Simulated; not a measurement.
# AsH₄+ (singlet): inputs that go wrong at scale of all distances = 1.489

2 inputs are run for AsH₄+ (singlet) as typed; the log has to tell whether the result can be used and what must change.

The runs use an electronic-structure code, Gaussian basis; the settings change from run to run.

17 further runs of the same task are left out: 14 that didn't finish, 3 set aside as unsound or not needed.

### 1 The geometry

The geometry derives from a PBE0/def2-TZVP stationary point (not a proven minimum). All distances are scaled together. No spin-orbit coupling is included. The filled d shell of As may be among the frozen orbitals whatever the setting's name suggests; the logs give the count.

5 atoms, charge 1, spin multiplicity 1.

Atoms are counted from 1 here; the program's logs count them from 0.

No contacts short enough for the rule that draws bonds.

### 2 Try 1

File in.yaml:

```yaml
crystal:
  periodic: [false, false, false]
  atoms:
    - {symbol: As, position_ang: [0.000000, 0.000000, 0.000000]}
    - {symbol: H, position_ang: [1.279164, 1.283217, 1.280737]}
    - {symbol: H, position_ang: [-1.284391, -1.277389, 1.281332]}
    - {symbol: H, position_ang: [-1.277685, 1.278857, -1.286562]}
    - {symbol: H, position_ang: [1.282911, -1.284685, -1.275507]}
basis:
  gaussian: {orbitals: 6-31G}
total_charge: 1
magnetization: {spin_polarized: false}
correlation: {method: mp4, electrons: outside_noble_gas}
accuracy: high
output: {forces: true}
```

On the command line:

```bash
> dft run in.yaml --threads 1 --pin off --events-out ev --progress --plain --max-ram 2393MiB
```

What it wrote:

```text
Error: YAML parse error: error: line 13 column 23: unknown variant `mp4`, expected one of mp2, rpa, ccsd, ccsd_t, bccd, bccd_t, ccsdt, ccsdt_q, ccsdt_q_b, ccsdtq, fci, sc_nevpt2, fic_nevpt4_sd, fic_mrcisd_q, fic_mrcisd_q_relaxed
  --> <input>:13:23
   |
11 | total_charge: 1
12 | magnetization: {spin_polarized: false}
13 | correlation: {method: mp4, electrons: outside_noble_gas}
   |                       ^ unknown variant `mp4`, expected one of mp2, rpa, ccsd, ccsd_t, bccd, bccd_t, ccsdt, ccsdt_q, ccsdt_q_b, ccsdtq, fci, sc_nevpt2, fic_nevpt4_sd, fic_mrcisd_q, fic_mrcisd_q_relaxed
14 | accuracy: high
15 | output: {forces: true}
   |
```

Wall time 0.03 s (1 thread of Arm Neoverse V2, shared host).

Diagnosis: The run was refused. The method's name isn't one that the program knows. To mend it, name one from the list in the message.

### 3 Try 2

File in.yaml:

```yaml
crystal:
  periodic: [false, false, false]
  atoms:
    - {symbol: As, position_ang: [0.000000, 0.000000, 0.000000]}
    - {symbol: H, position_ang: [1.279164, 1.283217, 1.280737]}
    - {symbol: H, position_ang: [-1.284391, -1.277389, 1.281332]}
    - {symbol: H, position_ang: [-1.277685, 1.278857, -1.286562]}
    - {symbol: H, position_ang: [1.282911, -1.284685, -1.275507]}
basis:
  gaussian: {orbitals: 6-31G}
total_charge: 1
magnetization: {spin_polarized: true, initial_magnetization: 0}
correlation: {method: ccsdt_q, electrons: outside_noble_gas, diis_vectors: 1}
nroots: 3
```

Launched as before.

What it wrote:

```text
Error: YAML parse error: error: line 14 column 1: unknown field `nroots`, expected one of crystal, accuracy, basis, kpoints, hamiltonian, magnetization, projection, total_charge, correlation, batch, efield, external_charges, scf, relax, neb, saddle, md, ramp, phonons, dielectric, real_time, elastic, magnetic_configurations, gw, evaluate, workflow, output, checkpoint, execution
  --> <input>:14:1
   |
12 | magnetization: {spin_polarized: true, initial_magnetization: 0}
13 | correlation: {method: ccsdt_q, electrons: outside_noble_gas, diis…
14 | nroots: 3
   | ^ unknown field `nroots`, expected one of crystal, accuracy, basis, kpoints, hamiltonian, magnetization, projection, total_charge, correlation, batch, efield, external_charges, scf, relax, neb, saddle, md, ramp, phonons, dielectric, real_time, elastic, magnetic_configurations, gw, evaluate, workflow, output, checkpoint, execution
```

Wall time 0.03 s (1 thread of Arm Neoverse V2, shared host).

What is wrong: The run was refused. The input holds a key that the program doesn't read here. Cure: remove it or spell it as the reference does.

### 4 Summary

```
try                  level    ended                                                     cause    time
  1            'mp4'/6-31G  refused        the method's name isn't one that the program knows  0.03 s
  2  CCSDT(Q) on UHF/6-31G  refused  the input holds a key that the program doesn't read here  0.03 s
```

2 refused.
